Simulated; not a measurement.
# UHSE06/6-31G(d) (spherical functions) run of Si2NH5F (SMILES F[SiH2]N[SiH2])

Aim: the vertical doublet–quartet gap of Si2NH5F at UHSE06/6-31G* (spherical functions), from 2 runs. 

Program for the calculation: unnamed code.

74 further runs of the same task are left out: 74 set aside as unsound or not needed.

### 1 The structure to begin with

The species is Si2NH5F (9 atoms), meant as a doublet with charge 0. SMILES: `F[SiH2]N[SiH2]`. Geometry: relaxed at PBE0-D4/def2-TZVP. This is one conformer, not always the lowest.

Bond lengths: F1–Si2 1.600 Å, Si2–N3 1.712 Å, N3–Si4 1.736 Å, Si2–H5 1.480 Å, Si2–H6 1.477 Å, N3–H7 1.012 Å, Si4–H8 1.489 Å, Si4–H9 1.494 Å. Some angles: F1–Si2–N3 112.4°, Si2–N3–Si4 128.4°, F1–Si2–H5 106.1°, F1–Si2–H6 106.9°, N3–Si2–H5 109.2°, N3–Si2–H6 108.5°, Si2–N3–H7 115.7°, Si4–N3–H7 115.2°, N3–Si4–H8 106.6°, N3–Si4–H9 109.5°.

### 2 A single-point energy at UHSE06/6-31G(d) (spherical functions)

Contents of run.yaml:

```yaml
basis:
  gaussian: {orbitals: 6-31G_st_-spherical.json}
crystal:
  periodic: [false, false, false]
  atoms:
    - {symbol: F, position_ang: [-1.778200, 1.208900, -1.181800]}
    - {symbol: Si, position_ang: [-0.288000, 1.123600, -0.604900]}
    - {symbol: N, position_ang: [0.241500, -0.491400, -0.403000]}
    - {symbol: Si, position_ang: [0.023600, -1.533600, 0.967900]}
    - {symbol: H, position_ang: [0.576300, 1.799100, -1.598800]}
    - {symbol: H, position_ang: [-0.302800, 1.779800, 0.718800]}
    - {symbol: H, position_ang: [0.600400, -0.942200, -1.234500]}
    - {symbol: H, position_ang: [-0.246300, -0.650000, 2.136200]}
    - {symbol: H, position_ang: [1.261800, -2.340700, 1.182700]}
magnetization: {spin_polarized: true, initial_magnetization: 1}
hamiltonian: {xc: {name: HSE06}}
accuracy: high
output: {orbitals: {seedname: orbitals}}
```

The basis set 6-31G* is read from a file made from the Basis Set Exchange's data (not shown).

Command:

```console
dft run run.yaml --threads 1 --pin off --max-ram 3480MiB --events-out events.jsonl --progress --plain --runs-dir runs
```

What it wrote:

```text
Warning: RAYON_NUM_THREADS=1 ignored (pool sized by the plan → 1); use --threads N
Functional definition: HSE06
  name "HSE06"
  parameter a = 0.25
  parameter omega = 0.11/bohr
  exchange = pbe_x - a*pbe_x_sr(omega) + a*exact_x_sr(omega)
  correlation = pbe_c
1686 factors; integrals over basis functions are off by at most 3.6e-9 eV
107 factors; integrals over basis functions are off by at most 1.5e-9 eV
mean field evaluation 1: about -20025.8987 eV, gradient 4.0e1 eV
mean field evaluation 2: about -20011.5112 eV, gradient 6.5e1 eV
mean field evaluation 4: about -20031.8089 eV, gradient 4.7e0 eV
mean field evaluation 8: about -20032.1042 eV, gradient 2.3e-1 eV
mean field evaluation 16: about -20032.1045 eV, gradient 6.4e-5 eV
mean field -20032.10450453 eV, -736.1662622933 hartree, gradient 8.7e-8 eV, S^2 0.751552; 0 other end points of the search recorded, 0 dependent functions left out
reference -20032.10450861 eV, -736.1662624435 hartree; 25, 24 occupied and 49, 50 virtual orbitals, 1686 factors
Total energy: -20032.10450861 eV, -736.1662624435 hartree
```

Run time: 14 s. Hardware: 1 thread of Arm Neoverse V2, shared host; peak memory 0.37 GiB.

### 3 The quartet

Contents of molecule.yaml:

```yaml
basis:
  gaussian:
    orbitals: 6-31G_st_-spherical.json
crystal:
  periodic: [false, false, false]
  atoms:
    - {symbol: F, position_ang: [-1.778200, 1.208900, -1.181800]}
    - {symbol: Si, position_ang: [-0.288000, 1.123600, -0.604900]}
    - {symbol: "N", position_ang: [0.241500, -0.491400, -0.403000]}
    - {symbol: Si, position_ang: [0.023600, -1.533600, 0.967900]}
    - {symbol: H, position_ang: [0.576300, 1.799100, -1.598800]}
    - {symbol: H, position_ang: [-0.302800, 1.779800, 0.718800]}
    - {symbol: H, position_ang: [0.600400, -0.942200, -1.234500]}
    - {symbol: H, position_ang: [-0.246300, -0.650000, 2.136200]}
    - {symbol: H, position_ang: [1.261800, -2.340700, 1.182700]}
accuracy: high
output: {orbitals: {seedname: orbitals}}
magnetization:
  spin_polarized: true
  initial_magnetization: 3
hamiltonian:
  xc: hse06
```

The basis set 6-31G* is read from a file made from the Basis Set Exchange's data (not shown).

Command:

```console
dft run molecule.yaml --threads 1 --pin off --max-ram 3480MiB --events-out events.jsonl --progress --plain --runs-dir runs
```

What it wrote:

```text
Warning: RAYON_NUM_THREADS=1 ignored (pool sized by the plan → 1); use --threads N
Functional definition: HSE06
  name "HSE06"
  parameter a = 0.25
  parameter omega = 0.11/bohr
  exchange = pbe_x - a*pbe_x_sr(omega) + a*exact_x_sr(omega)
  correlation = pbe_c
1685 factors; integrals over basis functions are off by at most 3.8e-9 eV
107 factors; integrals over basis functions are off by at most 1.5e-9 eV
mean field evaluation 1: about -20015.5097 eV, gradient 4.3e1 eV
mean field evaluation 2: about -19977.3041 eV, gradient 8.7e1 eV
mean field evaluation 4: about -20021.3951 eV, gradient 2.3e1 eV
mean field evaluation 8: about -20024.8944 eV, gradient 9.9e-1 eV
mean field evaluation 16: about -20025.1664 eV, gradient 1.1e-2 eV
mean field evaluation 32: about -20025.1664 eV, gradient 8.3e-7 eV
mean field -20025.16637354 eV, -735.9112906824 hartree, gradient 4.4e-8 eV, S^2 3.755115; 3 other end points of the search recorded, 0 dependent functions left out
reference -20025.16637793 eV, -735.9112908436 hartree; 26, 23 occupied and 48, 51 virtual orbitals, 1685 factors
Total energy: -20025.16637793 eV, -735.9112908436 hartree
```

It took 24 s on 1 thread of Arm Neoverse V2, shared host; peak memory 0.37 GiB.

### 4 Results

Level: UHSE06/6-31G* (spherical functions).

```
                                        quantity          value
                           doublet: total energy  -736.16626 Eh
     doublet: HOMO energy (highest over α and β)       -5.28 eV
      doublet: LUMO energy (lowest over α and β)       -2.44 eV
                                   doublet: ⟨S²⟩          0.752
                           quartet: total energy  -735.91129 Eh
     quartet: HOMO energy (highest over α and β)       -1.68 eV
                                   quartet: ⟨S²⟩          3.755
vertical energy of the quartet above the doublet       6.938 eV
```

In words: At this shape the quartet lies 6.94 eV (160 kcal/mol) above the doublet.
